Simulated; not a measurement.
# Ba2HfTiO6: the cell at several levels of theory, part 3 of 3

The system is Ba2HfTiO6, tetragonal perovskite B host, a generated structure that needn't be the ground state.

Plane waves. The steps go on from the part before.

### Step 4. PBEsol: cell and atoms

The cell of step 2 is the starting point.

Input file input.yaml:

```yaml
crystal:
  lattice:
    - [4.1269562664, 0.0, 0.0]
    - [0.0, 8.1577168683, 0.0]
    - [0.0, 0.0, 4.1981649877]
  atoms:
    - { symbol: Ba, position: [0.5, 0.2583747875, 0.4153825113] }
    - { symbol: Hf, position: [0.0, 0.0, 0.9255312819] }
    - { symbol: O, position: [0.5, 0.0, 0.9303294091] }
    - { symbol: O, position: [0.0, 0.2601281307, 0.9402520076] }
    - { symbol: O, position: [0.0, 0.0, 0.4299668737] }
    - { symbol: Ba, position: [0.5, 0.7416252125, 0.4153825113] }
    - { symbol: Ti, position: [0.0, 0.5, 0.8908610088] }
    - { symbol: O, position: [0.5, 0.5, 0.9332139975] }
    - { symbol: O, position: [0.0, 0.7398718693, 0.9402520076] }
    - { symbol: O, position: [0.0, 0.5, 0.4588344113] }
kpoints:
  mp_grid: { grid: [6, 4, 6] }
hamiltonian:
  xc: pbesol
scf:
  occupations: { method: fermi_dirac, width: 0.02 }
relax:
  f_tol: 0.005
  cell: {}
```

On the command line:

```bash
dft run input.yaml --threads 4 --pin off --max-ram 6451MiB --backend cpu --events-out ev --progress --plain --runs-dir out
```

What it wrote:

```text
Warning: RAYON_NUM_THREADS=4 ignored (pool sized by the plan → 4); use --threads N
Engine: dft, x86_64-unknown-linux-gnu
Pseudopotentials: kind: paw
Pseudopotential: Ba, paw, valence charge 10, recommended cutoff 420 eV (normal), Ba.paw
Pseudopotential: Hf, paw, valence charge 26, recommended cutoff 420 eV (normal), Hf.paw
Pseudopotential: O, paw, valence charge 6, recommended cutoff 420 eV (normal), O.paw
Pseudopotential: Ti, paw, valence charge 12, recommended cutoff 420 eV (normal), Ti.paw
Functional definition: PBEsol
  exchange = pbesol_x
  correlation = pbesol_c
Crystal: 10 atoms, lattice volume = 141.338 Å³
Basis set: ecut = 420 eV, 2745 PW (Γ), exchange–correlation on 60×120×60 points (8 copies of the dense FFT grid, shifted against one another)
Bands: 57, of which v1, the nominal top of the filled ones, is band 47 counted from 1 (46 counted from 0)
Symmetry: 4 space group operations
Space group: Pmm2 (ITA 25), of the structure as read, at distance tolerance 5.2e-5 Å
k-points: 48 of 144 (time reversal used)
Non-local potential: Ba, projectors of the file, l = 0: 3, l = 1: 2, l = 2: 2, l = 3: 2
Non-local potential: Hf, projectors of the file, l = 0: 3, l = 1: 2, l = 2: 2, l = 3: 3
Non-local potential: O, projectors of the file, l = 0: 2, l = 1: 2, l = 2: 1
Non-local potential: Ti, projectors of the file, l = 0: 3, l = 1: 2, l = 2: 3, l = 3: 1
PAW form: soft (Blöchl's): semilocal exchange-correlation on the pseudo side does not see the compensation charge
PAW frozen core: Ba, regenerated for the run's functional, and the local potential with it (the file was generated under x = pbe(κ = 0.804, μ = 0.2195149727645171), c = pbe(β = 0.06672455060314922))
PAW frozen core: Hf, regenerated for the run's functional, and the local potential with it (the file was generated under x = pbe(κ = 0.804, μ = 0.2195149727645171), c = pbe(β = 0.06672455060314922))
PAW frozen core: O, regenerated for the run's functional, and the local potential with it (the file was generated under x = pbe(κ = 0.804, μ = 0.2195149727645171), c = pbe(β = 0.06672455060314922))
PAW frozen core: Ti, regenerated for the run's functional, and the local potential with it (the file was generated under x = pbe(κ = 0.804, μ = 0.2195149727645171), c = pbe(β = 0.06672455060314922))
PAW one-centre angular grid: Ba, 194 points (default); XC on 64 Gauss nodes
PAW one-centre angular grid: Hf, 590 points (default); XC on 64 Gauss nodes
PAW one-centre angular grid: O, 110 points (default); XC on 64 Gauss nodes
PAW one-centre angular grid: Ti, 590 points (default); XC on 64 Gauss nodes
Initial density: superposition of atomic densities (neutral atoms: chi_scale 0, normalization atom), corrected by the library's trained network
Initial wavefunctions: pseudopotential atomic-orbital guess
Functional: x = pbesol(κ = 0.804, μ = 0.12345679012345678), c = pbesol(β = 0.046)
SCF iter   1: F=—  HF=-33179.991691 eV  |F-HF|=—  |Δ(HF+E_count)|=         —  Δρ=1.65e-2  dr2=3.29e-1  ethr=1.77e-3  ⟨swp⟩=7.1  Hψ=10781  notcnv=0  defer=4
preconditioner: auto → Resta (q_TF=auto, 2.549 Å⁻¹)  ε∞=5.4  [insulator: Δε(μ)=2.233 eV  Ē_g=13.089 eV  σ=0.020 eV  W_gap=1.00  n_scr=38 (ndim 8)  ℏωp=27.6 eV  f_vac=0.003  D(μ)=0.00/eV (n_scr^D=0)  ε∞_Penn≈5.4]
SCF iter   2: F=—  HF=-33179.915496 eV  |F-HF|=—  |Δ(HF+E_count)|=   7.62e-2  Δρ=3.49e-3  dr2=1.96e-2  ethr=3.50e-4  ⟨swp⟩=2.1  Hψ=4299  notcnv=0  defer=212
SCF iter   3: F=—  HF=-33179.912344 eV  |F-HF|=—  |Δ(HF+E_count)|=   3.15e-3  Δρ=1.20e-3  dr2=1.51e-3  ethr=2.08e-5  ⟨swp⟩=2.0  Hψ=5036  notcnv=0  defer=214
SCF iter   4: F=—  HF=-33179.912299 eV  |F-HF|=—  |Δ(HF+E_count)|=   4.46e-5  Δρ=1.70e-4  dr2=4.25e-5  ethr=1.60e-6  ⟨swp⟩=2.0  Hψ=3718  notcnv=0  defer=214
SCF iter   5: F=—  HF=-33179.912194 eV  |F-HF|=—  |Δ(HF+E_count)|=   1.05e-4  Δρ=7.15e-5  dr2=6.33e-6  ethr=4.52e-8  ⟨swp⟩=2.2  Hψ=4810  notcnv=0  defer=214
SCF iter   6: F=—  HF=-33179.912195 eV  |F-HF|=—  |Δ(HF+E_count)|=   8.84e-7  Δρ=3.07e-5  dr2=1.33e-6  ethr=6.73e-9  ⟨swp⟩=2.1  Hψ=4798  notcnv=0  defer=214
SCF iter   7: F=—  HF=-33179.912195 eV  |F-HF|=—  |Δ(HF+E_count)|=   2.62e-7  Δρ=1.05e-5  dr2=2.49e-7  ethr=1.42e-9  ⟨swp⟩=2.0  Hψ=4714  notcnv=0  defer=214
SCF iter   8: F=-33179.912195 eV  HF=-33179.912195 eV  |F-HF|=7.04e-9  |Δ(HF+E_count)|=   7.34e-8  Δρ=2.77e-6  dr2=1.76e-8  ethr=1.06e-10  ⟨swp⟩=5.0  Hψ=9689  notcnv=0
SCF 1 converged in 8 iterations: F = -33179.912195 eV  dr2 = 1.76e-8
relax step   1: F+E_penalty+E_count = -33179.91219535 eV  Δ(F+E_penalty+E_count) = +0.000e0 eV  max|allowed force component| = 1.310e-1 eV/Å  Δτ_max = 0.0000 Å  P = -5.636 GPa  Ω = 141.338 Å³  (8 SCF iters, dr2 threshold 1.00e-7 eV, accepted)
Crystal: 10 atoms, lattice volume = 133.960 Å³
Basis set: ecut = 420 eV, 2627 PW (Γ), exchange–correlation on 60×120×60 points (8 copies of the dense FFT grid, shifted against one another)
Initial density: handed on by an earlier stage of this run
Initial wavefunctions: those handed on with the density
iter 1 solved again at ethr=7.32e-5 eV; its pass at ethr=3.10e-3 eV (dr2=6.88e-2 eV) is discarded
SCF iter   1: F=—  HF=-33180.021174 eV  |F-HF|=—  |Δ(HF+E_count)|=         —  Δρ=6.21e-3  dr2=6.88e-2  ethr=7.32e-5  ⟨swp⟩=2.7  Hψ=12668  notcnv=0
preconditioner: auto → Resta (q_TF=auto, 2.572 Å⁻¹)  ε∞=4.9  [insulator: Δε(μ)=2.561 eV  Ē_g=14.878 eV  σ=0.020 eV  W_gap=1.00  n_scr=38 (ndim 8)  ℏωp=29.4 eV  f_vac=0.000  D(μ)=0.00/eV (n_scr^D=0)  ε∞_Penn≈4.9]
SCF iter   2: F=—  HF=-33180.009568 eV  |F-HF|=—  |Δ(HF+E_count)|=   1.16e-2  Δρ=2.84e-3  dr2=1.97e-2  ethr=7.32e-5  ⟨swp⟩=4.0  Hψ=5116  notcnv=0
SCF iter   3: F=—  HF=-33180.005466 eV  |F-HF|=—  |Δ(HF+E_count)|=   4.10e-3  Δρ=7.39e-4  dr2=1.30e-3  ethr=2.10e-5  ⟨swp⟩=3.3  Hψ=4957  notcnv=0
SCF iter   4: F=—  HF=-33180.004831 eV  |F-HF|=—  |Δ(HF+E_count)|=   6.35e-4  Δρ=3.46e-4  dr2=1.70e-4  ethr=1.38e-6  ⟨swp⟩=2.2  Hψ=5280  notcnv=0  defer=2
SCF iter   5: F=—  HF=-33180.004737 eV  |F-HF|=—  |Δ(HF+E_count)|=   9.38e-5  Δρ=1.36e-4  dr2=2.52e-5  ethr=1.80e-7  ⟨swp⟩=2.1  Hψ=4514  notcnv=0  defer=2
SCF iter   6: F=—  HF=-33180.004732 eV  |F-HF|=—  |Δ(HF+E_count)|=   4.51e-6  Δρ=2.52e-5  dr2=1.31e-6  ethr=2.69e-8  ⟨swp⟩=2.2  Hψ=4947  notcnv=0  defer=2
SCF iter   7: F=-33180.004732 eV  HF=-33180.004732 eV  |F-HF|=8.09e-8  |Δ(HF+E_count)|=   2.52e-9  Δρ=9.68e-6  dr2=1.30e-7  ethr=1.06e-9  ⟨swp⟩=5.6  Hψ=10124  notcnv=0
SCF 2 converged in 7 iterations: F = -33180.004732 eV  dr2 = 1.30e-7
relax step   2: F+E_penalty+E_count = -33180.00473215 eV  Δ(F+E_penalty+E_count) = -9.254e-2 eV  max|allowed force component| = 4.560e-1 eV/Å  Δτ_max = 0.0339 Å  P = +2.909 GPa  Ω = 133.960 Å³  energy of the carried Pulay correction = +2.693e-2 eV  (7 SCF iters, dr2 threshold 1.00e-6 eV, accepted)
Crystal: 10 atoms, lattice volume = 136.245 Å³
Basis set: ecut = 420 eV, 2667 PW (Γ), exchange–correlation on 60×120×60 points (8 copies of the dense FFT grid, shifted against one another)
iter 1 solved again at ethr=2.29e-5 eV; its pass at ethr=3.10e-3 eV (dr2=2.16e-2 eV) is discarded
SCF iter   1: F=—  HF=-33180.019563 eV  |F-HF|=—  |Δ(HF+E_count)|=         —  Δρ=3.75e-3  dr2=2.17e-2  ethr=2.29e-5  ⟨swp⟩=2.8  Hψ=12232  notcnv=0
preconditioner: auto → Resta (q_TF=auto, 2.565 Å⁻¹)  ε∞=4.9  [insulator: Δε(μ)=2.492 eV  Ē_g=14.747 eV  σ=0.020 eV  W_gap=1.00  n_scr=38 (ndim 8)  ℏωp=29.2 eV  f_vac=0.001  D(μ)=0.00/eV (n_scr^D=0)  ε∞_Penn≈4.9]
SCF iter   2: F=—  HF=-33180.015165 eV  |F-HF|=—  |Δ(HF+E_count)|=   4.40e-3  Δρ=1.65e-3  dr2=5.11e-3  ethr=2.29e-5  ⟨swp⟩=3.1  Hψ=4601  notcnv=0
SCF iter   3: F=—  HF=-33180.013828 eV  |F-HF|=—  |Δ(HF+E_count)|=   1.34e-3  Δρ=3.60e-4  dr2=2.75e-4  ethr=5.44e-6  ⟨swp⟩=2.8  Hψ=4930  notcnv=0
SCF iter   4: F=—  HF=-33180.013611 eV  |F-HF|=—  |Δ(HF+E_count)|=   2.16e-4  Δρ=1.79e-4  dr2=4.88e-5  ethr=2.93e-7  ⟨swp⟩=2.5  Hψ=4892  notcnv=0
SCF iter   5: F=—  HF=-33180.013593 eV  |F-HF|=—  |Δ(HF+E_count)|=   1.78e-5  Δρ=7.23e-5  dr2=7.98e-6  ethr=5.19e-8  ⟨swp⟩=2.0  Hψ=4095  notcnv=0
SCF iter   6: F=-33180.013594 eV  HF=-33180.013594 eV  |F-HF|=5.95e-9  |Δ(HF+E_count)|=   3.65e-7  Δρ=1.97e-5  dr2=6.26e-7  ethr=1.06e-9  ⟨swp⟩=4.4  Hψ=12756  notcnv=0
SCF 3 converged in 6 iterations: F = -33180.013594 eV  dr2 = 6.26e-7
relax step   3: F+E_penalty+E_count = -33180.01359379 eV  Δ(F+E_penalty+E_count) = -8.862e-3 eV  max|allowed force component| = 3.097e-1 eV/Å  Δτ_max = 0.0322 Å  P = +0.001 GPa  Ω = 136.245 Å³  energy of the carried Pulay correction = +1.844e-2 eV  (6 SCF iters, dr2 threshold 1.00e-6 eV, accepted)
[... from here on, the SCF cycles and remarks between the steps are left out ...]
relax step   4: F+E_penalty+E_count = -33180.02286175 eV  Δ(F+E_penalty+E_count) = -9.268e-3 eV  max|allowed force component| = 1.683e-1 eV/Å  Δτ_max = 0.0359 Å  P = -0.140 GPa  Ω = 136.019 Å³  energy of the carried Pulay correction = +1.927e-2 eV  (6 SCF iters, dr2 threshold 1.00e-6 eV, accepted)
relax step   5: F+E_penalty+E_count = -33180.02484604 eV  Δ(F+E_penalty+E_count) = -1.984e-3 eV  max|allowed force component| = 5.029e-2 eV/Å  Δτ_max = 0.0085 Å  P = +0.033 GPa  Ω = 136.007 Å³  energy of the carried Pulay correction = +1.931e-2 eV  (6 SCF iters, dr2 threshold 1.00e-6 eV, accepted)
relax step   6: F+E_penalty+E_count = -33180.02463451 eV  Δ(F+E_penalty+E_count) = +2.115e-4 eV  max|allowed force component| = 2.316e-2 eV/Å  Δτ_max = 0.0047 Å  P = -0.026 GPa  Ω = 136.104 Å³  energy of the carried Pulay correction = +1.896e-2 eV  (6 SCF iters, dr2 threshold 1.58e-7 eV, accepted)
relax step   7: F+E_penalty+E_count = -33180.02477444 eV  Δ(F+E_penalty+E_count) = -1.399e-4 eV  max|allowed force component| = 1.007e-2 eV/Å  Δτ_max = 0.0018 Å  P = -0.001 GPa  Ω = 136.077 Å³  energy of the carried Pulay correction = +1.905e-2 eV  (6 SCF iters, dr2 threshold 3.35e-8 eV, accepted)
relax step   8: F+E_penalty+E_count = -33180.02480850 eV  Δ(F+E_penalty+E_count) = -3.406e-5 eV  max|allowed force component| = 9.560e-3 eV/Å  Δτ_max = 0.0019 Å  P = +0.005 GPa  Ω = 136.068 Å³  energy of the carried Pulay correction = +1.909e-2 eV  (6 SCF iters, dr2 threshold 6.34e-9 eV, rejected (line search))
relax step   9: F+E_penalty+E_count = -33180.02479693 eV  Δ(F+E_penalty+E_count) = -2.249e-5 eV  max|allowed force component| = 1.154e-3 eV/Å  Δτ_max = 0.0009 Å  P = +0.001 GPa  Ω = 136.073 Å³  energy of the carried Pulay correction = +1.907e-2 eV  (7 SCF iters, accepted)
relax step  10: F+E_penalty+E_count = -33180.00946806 eV  Δ(F+E_penalty+E_count) = +1.533e-2 eV  max|allowed force component| = 1.517e-3 eV/Å  Δτ_max = 0.0000 Å  P = -0.213 GPa  Ω = 136.073 Å³  stress off target by 2.29e-1 GPa  SCF on the basis re-selected at this cell (its energy is not comparable with the rows above)  (6 SCF iters)
relax step  11: F+E_penalty+E_count = -33180.01024241 eV  Δ(F+E_penalty+E_count) = -7.744e-4 eV  max|allowed force component| = 3.677e-3 eV/Å  Δτ_max = 0.0010 Å  P = -0.007 GPa  Ω = 135.893 Å³  energy of the carried Pulay correction = +6.488e-4 eV  (6 SCF iters, dr2 threshold 1.31e-7 eV, accepted)
iter 1 solved again at ethr=8.85e-8 eV; its pass at ethr=3.10e-3 eV (dr2=8.32e-5 eV) is discarded
SCF iter   1: F=—  HF=-33180.009749 eV  |F-HF|=—  |Δ(HF+E_count)|=         —  Δρ=1.21e-5  dr2=3.54e-8  ethr=8.85e-8  ⟨swp⟩=3.9  Hψ=19423  notcnv=0
preconditioner: auto → Resta (q_TF=auto, 2.566 Å⁻¹)  ε∞=4.9  [insulator: Δε(μ)=2.426 eV  Ē_g=14.730 eV  σ=0.020 eV  W_gap=1.00  n_scr=38 (ndim 8)  ℏωp=29.2 eV  f_vac=0.001  D(μ)=0.00/eV (n_scr^D=0)  ε∞_Penn≈4.9]
SCF iter   2: F=—  HF=-33180.009678 eV  |F-HF|=—  |Δ(HF+E_count)|=   7.09e-5  Δρ=5.76e-6  dr2=7.51e-9  ethr=3.77e-11  ⟨swp⟩=3.5  Hψ=7143  notcnv=0
SCF iter   3: F=—  HF=-33180.009678 eV  |F-HF|=—  |Δ(HF+E_count)|=   6.40e-9  Δρ=2.95e-6  dr2=2.20e-9  ethr=7.99e-12  ⟨swp⟩=2.6  Hψ=4978  notcnv=0
SCF iter   4: F=—  HF=-33180.009678 eV  |F-HF|=—  |Δ(HF+E_count)|=   2.68e-9  Δρ=4.06e-7  dr2=1.00e-10  ethr=2.34e-12  ⟨swp⟩=2.1  Hψ=4039  notcnv=0
iter 5 did not close the SCF: its close was put off for the readings that it lacked (scf_convergence_deferred on its scf_iter line)
SCF iter   5: F=-33180.009678 eV  HF=-33180.009678 eV  |F-HF|=7.28e-12  |Δ(HF+E_count)|=  1.60e-10  Δρ=1.74e-7  dr2=2.34e-11  ethr=1.00e-12  ⟨swp⟩=2.0  Hψ=4128  notcnv=0
SCF iter   6: F=-33180.009678 eV  HF=-33180.009678 eV  |F-HF|=1.46e-11  |Δ(HF+E_count)|=    0.00e0  Δρ=5.93e-8  dr2=4.94e-12  ethr=1.00e-12  ⟨swp⟩=3.9  Hψ=9830  notcnv=0
SCF 12 converged in 6 iterations: F = -33180.009678 eV  dr2 = 4.94e-12
relax step  12: F+E_penalty+E_count = -33180.00967806 eV  Δ(F+E_penalty+E_count) = +5.644e-4 eV  max|allowed force component| = 3.720e-3 eV/Å  Δτ_max = 0.0000 Å  P = -0.012 GPa  Ω = 135.893 Å³  stress off target by 2.98e-2 GPa  SCF on the basis re-selected at this cell (its energy is not comparable with the rows above)  (6 SCF iters)
basis re-selected at this cell: Δ(F+E_penalty+E_count) = +5.644e-4 eV, ΔP = -0.005 GPa vs the last step (what re-selecting the basis moved, of the pressure what is left beyond the Pulay correction that the steps carried, after the strain that the cell walked since its last selection, with what the two solves' SCF thresholds leave and, on support functions, any second-order correction that the steps lacked; it is no measure of the basis error at this ecutwfc). This SCF's stress stands 2.98e-2 GPa from its target on what of the cell is left free (relax.cell.stress_tol is 5.00e-2 GPa) and its largest allowed force component is 3.72e-3 eV/Å (relax.f_tol is 5.00e-3 eV/Å): within both
SCF converged after 6 iterations
Free energy (F): -33180.009678 eV
Harris-Foulkes:  -33180.009678 eV  (|F-HF|=1.46e-11)
Internal energy: -33180.009678 eV  (E = F + TS)
E sigma→0 (E₀):  -33180.009678 eV
Fermi energy:    12.225736 eV
--- Per-component energies (eV) ---
  E_band       = -186.925483
  E_kinetic    = 2086.422175
  E_local      = -10508.496159  (includes V_loc(G=0)·N_el)
  E_nonlocal   = -826.245340
  E_hartree    = 4662.645359
  E_xc         = -1172.145767
  E_vxc        = -1228.802328  (∫ρ·V_xc dr)
  E_paw        = -19022.423405  (= ΣΔE_a)
  E_vpaw       = 964.890759  (= ΣTr[D̂ρ^β])
  E_aug_tail   = 0.014789  (compensation charges beyond the density's cutoff)
  E_ewald      = -8401.686401
  E_core_change = 1.905070  (= ΣΔE_core)
  E_smearing   = -0.000000  (= −TS)
  E_closure    = 0.000000  (closes the sum)
  Σ components = -33180.009678   (vs F -33180.009678, Δ=0.00e0)
--- Forces (eV/Å), atoms counted from 1 ---
  atom   1  Ba    -0.00000000    -0.00243048     0.00020489
  atom   2  Hf     0.00000000     0.00000000     0.00043091
  atom   3  O      0.00000000     0.00000000    -0.00004531
  atom   4  O     -0.00000000    -0.00372034     0.00127923
  atom   5  O     -0.00000000     0.00000000    -0.00105740
  atom   6  Ba    -0.00000000     0.00243048     0.00020489
  atom   7  Ti     0.00000000     0.00000000    -0.00089285
  atom   8  O     -0.00000000     0.00000000    -0.00024202
  atom   9  O     -0.00000000     0.00372034     0.00127923
  atom  10  O      0.00000000     0.00000000    -0.00116009
  max |Σ_I F_I| component: 1.50e-6 eV/Å
--- Stress (GPa, compression-positive) ---
        0.007213       0.000000       0.000000
        0.000000      -0.012640      -0.000000
        0.000000      -0.000000      -0.029841
  P = ⅓ Tr σ = -0.0118 GPa (-0.118 kbar)
--- Relaxed structure (10 steps of the walk, 9 accepted, 2 SCFs on fresh bases) ---
  F+E_penalty+E_count = -33180.00967806 eV   max|allowed force component| = 3.720e-3 eV/Å   (the final SCF, on the basis selected at the relaxed cell)
  cell:  # Å, volume = 135.8933 Å³
    - [4.078633944035382, 2.2888058016939263e-34, -1.9255446010436385e-17]
    - [4.524261584440968e-34, 8.067977559841252, 1.946375035806375e-33]
    - [-1.9587689824025533e-17, 1.0016532395244148e-33, 4.129700939260363]
  atoms:
    - { symbol: Ba, position: [0.5, 0.2586065143911272, 0.4176242271940125] }
    - { symbol: Hf, position: [1.4500642459988765e-19, 8.638831470776923e-21, 0.9263872471224379] }
    - { symbol: O, position: [0.5, 8.638831470776923e-21, 0.9296954443461986] }
    - { symbol: O, position: [-9.721531786943037e-20, 0.2602351537869418, 0.9396781507421811] }
    - { symbol: O, position: [-7.511416617572964e-20, 8.638831470776923e-21, 0.42952347876673236] }
    - { symbol: Ba, position: [0.5, 0.7413934856088727, 0.4176242271940125] }
    - { symbol: Ti, position: [6.403138053375627e-19, 0.5, 0.8946407471828206] }
    - { symbol: O, position: [0.5, 0.5, 0.9320976037763226] }
    - { symbol: O, position: [-9.721531786943037e-20, 0.7397648462130582, 0.9396781507421811] }
    - { symbol: O, position: [-9.787769361950497e-19, 0.5, 0.4530567430331014] }
```

Wall time 87 s (4 threads of AMD EPYC 7R43 (Zen 3), shared host); peak memory 0.75 GiB.

The steps:

```tsv
step	energy change (meV/atom)	largest force (eV/Å)	pressure (GPa)	volume (Å³/atom)
1	0.0	0.1310	-5.64	14.134
2	-9.3	0.4560	2.91	13.396
3	-10.1	0.3097	0.00	13.624
4	-11.1	0.1683	-0.14	13.602
5	-11.3	0.0503	0.03	13.601
6	-11.2	0.0232	-0.03	13.610
7	-11.3	0.0101	0.00	13.608
8*	-11.3	0.0096	0.00	13.607
9	-11.3	0.0012	0.00	13.607
10	-9.7	0.0015	-0.21	13.607
11	-9.8	0.0037	-0.01	13.589
12	-9.7	0.0037	-0.01	13.589
```

A star marks a trial step that the optimiser took back.

Steps 10, 12 solve the same cell on a plane-wave basis chosen anew, so the energy can jump there without a move.

The table lists every geometry solved, with passes on a fresh basis, whose energies don't compare exactly with the rows above.

|  | before | after | change |
| --- | --- | --- | --- |
| a (Å) | 4.127 | 4.079 | -1.17 % |
| b (Å) | 8.158 | 8.068 | -1.10 % |
| c (Å) | 4.198 | 4.130 | -1.63 % |
| volume (Å³/atom) | 14.134 | 13.589 | -3.85 % |
| shortest distance (Å) | 1.814 | 1.824 | +0.55 % |
| space group | Pmm2 | Pmm2 | same |

### Step 5. All levels compared

The summary covers parts 1 to 3.

| level | a (Å) | b (Å) | c (Å) | volume (Å³/atom) | space group | SCF geometries |
| --- | --- | --- | --- | --- | --- | --- |
| PBE | 4.127 | 8.158 | 4.198 | 14.134 | Pmm2 | 15 |
| r2SCAN | 4.099 | 8.112 | 4.158 | 13.825 | Pmm2 | 7 |
| PBEsol | 4.079 | 8.068 | 4.130 | 13.589 | Pmm2 | 12 |

**Reading.** From the start to the first minimum the volume moved by +1.8 %. PBEsol gives the smallest cell and PBE the largest; they differ by 4.0 % in volume, a mean of 1.3 % in length.
